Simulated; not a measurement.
# Si, 64 atoms: a single-point run on a GPU

Wanted: a converged self-consistent solution for Si in a cell of 64 atoms; the run's time is noted too.

Program: development build. Level of theory: DFT, PBE, PAW, task scf. These are calculated values, not measurements.

## Step 1: The system as given

It holds 64 Si; a = 10.862 Å, b = 10.862 Å, c = 10.862 Å, α = 90.00°, β = 90.00°, γ = 90.00°; 20.02 Å³ an atom; space group P1.

Cell or atoms stand a little off a more symmetric structure (Fd-3m at a tolerance of 0.3 Å), so results at this geometry aren't those of that ideal crystal.

## Step 2: The run

input.yaml

```yaml
crystal:
  lattice:
    - [10.8620, 0.0, 0.0]
    - [0.0, 10.8620, 0.0]
    - [0.0, 0.0, 10.8620]
  atoms:
    - { symbol: Si, position: [0.00920641, 0.00552384, 0.00276192] }
    - { symbol: Si, position: [0.12500000, 0.12500000, 0.12500000] }
    - { symbol: Si, position: [0.00000000, 0.25000000, 0.25000000] }
    - { symbol: Si, position: [0.12500000, 0.37500000, 0.37500000] }
    - { symbol: Si, position: [0.25000000, 0.00000000, 0.25000000] }
    - { symbol: Si, position: [0.37500000, 0.12500000, 0.37500000] }
    - { symbol: Si, position: [0.25000000, 0.25000000, 0.00000000] }
    - { symbol: Si, position: [0.37500000, 0.37500000, 0.12500000] }
    - { symbol: Si, position: [0.00000000, 0.00000000, 0.50000000] }
    - { symbol: Si, position: [0.12500000, 0.12500000, 0.62500000] }
    - { symbol: Si, position: [0.00000000, 0.25000000, 0.75000000] }
    - { symbol: Si, position: [0.12500000, 0.37500000, 0.87500000] }
    - { symbol: Si, position: [0.25000000, 0.00000000, 0.75000000] }
    - { symbol: Si, position: [0.37500000, 0.12500000, 0.87500000] }
    - { symbol: Si, position: [0.25000000, 0.25000000, 0.50000000] }
    - { symbol: Si, position: [0.37500000, 0.37500000, 0.62500000] }
    - { symbol: Si, position: [0.00000000, 0.50000000, 0.00000000] }
    - { symbol: Si, position: [0.12500000, 0.62500000, 0.12500000] }
    - { symbol: Si, position: [0.00000000, 0.75000000, 0.25000000] }
    - { symbol: Si, position: [0.12500000, 0.87500000, 0.37500000] }
    - { symbol: Si, position: [0.25000000, 0.50000000, 0.25000000] }
    - { symbol: Si, position: [0.37500000, 0.62500000, 0.37500000] }
    - { symbol: Si, position: [0.25000000, 0.75000000, 0.00000000] }
    - { symbol: Si, position: [0.37500000, 0.87500000, 0.12500000] }
    - { symbol: Si, position: [0.00000000, 0.50000000, 0.50000000] }
    - { symbol: Si, position: [0.12500000, 0.62500000, 0.62500000] }
    - { symbol: Si, position: [0.00000000, 0.75000000, 0.75000000] }
    - { symbol: Si, position: [0.12500000, 0.87500000, 0.87500000] }
    - { symbol: Si, position: [0.25000000, 0.50000000, 0.75000000] }
    - { symbol: Si, position: [0.37500000, 0.62500000, 0.87500000] }
    - { symbol: Si, position: [0.25000000, 0.75000000, 0.50000000] }
    - { symbol: Si, position: [0.37500000, 0.87500000, 0.62500000] }
    - { symbol: Si, position: [0.50000000, 0.00000000, 0.00000000] }
    - { symbol: Si, position: [0.62500000, 0.12500000, 0.12500000] }
    - { symbol: Si, position: [0.50000000, 0.25000000, 0.25000000] }
    - { symbol: Si, position: [0.62500000, 0.37500000, 0.37500000] }
    - { symbol: Si, position: [0.75000000, 0.00000000, 0.25000000] }
    - { symbol: Si, position: [0.87500000, 0.12500000, 0.37500000] }
    - { symbol: Si, position: [0.75000000, 0.25000000, 0.00000000] }
    - { symbol: Si, position: [0.87500000, 0.37500000, 0.12500000] }
    - { symbol: Si, position: [0.50000000, 0.00000000, 0.50000000] }
    - { symbol: Si, position: [0.62500000, 0.12500000, 0.62500000] }
    - { symbol: Si, position: [0.50000000, 0.25000000, 0.75000000] }
    - { symbol: Si, position: [0.62500000, 0.37500000, 0.87500000] }
    - { symbol: Si, position: [0.75000000, 0.00000000, 0.75000000] }
    - { symbol: Si, position: [0.87500000, 0.12500000, 0.87500000] }
    - { symbol: Si, position: [0.75000000, 0.25000000, 0.50000000] }
    - { symbol: Si, position: [0.87500000, 0.37500000, 0.62500000] }
    - { symbol: Si, position: [0.50000000, 0.50000000, 0.00000000] }
    - { symbol: Si, position: [0.62500000, 0.62500000, 0.12500000] }
    - { symbol: Si, position: [0.50000000, 0.75000000, 0.25000000] }
    - { symbol: Si, position: [0.62500000, 0.87500000, 0.37500000] }
    - { symbol: Si, position: [0.75000000, 0.50000000, 0.25000000] }
    - { symbol: Si, position: [0.87500000, 0.62500000, 0.37500000] }
    - { symbol: Si, position: [0.75000000, 0.75000000, 0.00000000] }
    - { symbol: Si, position: [0.87500000, 0.87500000, 0.12500000] }
    - { symbol: Si, position: [0.50000000, 0.50000000, 0.50000000] }
    - { symbol: Si, position: [0.62500000, 0.62500000, 0.62500000] }
    - { symbol: Si, position: [0.50000000, 0.75000000, 0.75000000] }
    - { symbol: Si, position: [0.62500000, 0.87500000, 0.87500000] }
    - { symbol: Si, position: [0.75000000, 0.50000000, 0.75000000] }
    - { symbol: Si, position: [0.87500000, 0.62500000, 0.87500000] }
    - { symbol: Si, position: [0.75000000, 0.75000000, 0.50000000] }
    - { symbol: Si, position: [0.87500000, 0.87500000, 0.62500000] }
basis:
  ecutwfc: 460 eV
kpoints:
  mp_grid: {grid: [1, 1, 1]}
hamiltonian:
  xc: pbe
  pseudopotentials: {kind: paw, source: dft}
scf:
  convergence: {dr2_threshold: 1.0e-11 eV}
  occupations: {method: fixed}
output:
  forces: true
  stress: true
```

On the command line:

```
> dft run input.yaml --threads 11 --events-out ev
```

The run wrote its events to ev, one JSON record a line, each with the seconds since the start. Shown abridged and rounded, without the events on hardware, phases and memory, routine notices, empty fields, tables of k points and occupations, and bookkeeping fields. Long arrays show their count and first entries.

ev, cut to the lines that bear on the results:

```text
{"event":"step_started","wall_s":0.006,"data":{"kind":"scf"}}
{"event":"scf_started","wall_s":0.233,"data":{"index":0,"role":"production"}}
[...]
{"event":"nscf","wall_s":4.558,"data":{"n_k":1,"n_bands":192,"n_guard_bands":0,"n_alloc":1,"k_batch":1}}
[...]
{"event":"device_alloc_peak","wall_s":5.294,"data":{"alloc_peak_gib":[2.417]}}
{"event":"step_finished","wall_s":5.294,"data":{"kind":"scf"}}
```

It took 6.2 s on 1 × NVIDIA GB300 Max-Q with 11 threads of Arm Neoverse V2 (Grace), shared host; peak host memory 1.6 GiB. Peak allocation on the GPU: 2.4 GiB.

## Step 3: Read from the stream

Residual in the first SCF:

(pass, log10 dr2): (1, 1.4), (2, 1.0), (3, -1.1), (4, -1.9), (5, -3.2), (6, -4.9), (7, -5.7), (8, -6.8), (9, -8.2), (10, -9.7), (11, -10.7), (12, -11.8)

Where the time went, from the events:

```
       stage  seconds  share (%)
    start-up     0.23          4
   first SCF      4.3         81
all after it     0.75         14
```

## Step 4: Summary of results

| quantity | value |
| --- | --- |
| time per pass of the first SCF | 0.36 s |
| free energy | -40679.6125 eV (-635.6189 eV/atom) |
| electrons solved for | 256 |
| SCF passes in all | 12 |
| gap on the k mesh | 0.65 eV |
| largest force | 1.815 eV/Å |
| pressure | 2.89 GPa |
| wall time | 6.2 s (1 × NVIDIA GB300 Max-Q with 11 threads of Arm Neoverse V2 (Grace), shared host) |

Of the time up to the last event, 81 % went to the first SCF. The geometry is not relaxed: force components reach 1.43 eV/Å. With sampling this coarse (it equals a supercell 11 Å thick at its thinnest) the numbers aren't converged for the crystal.
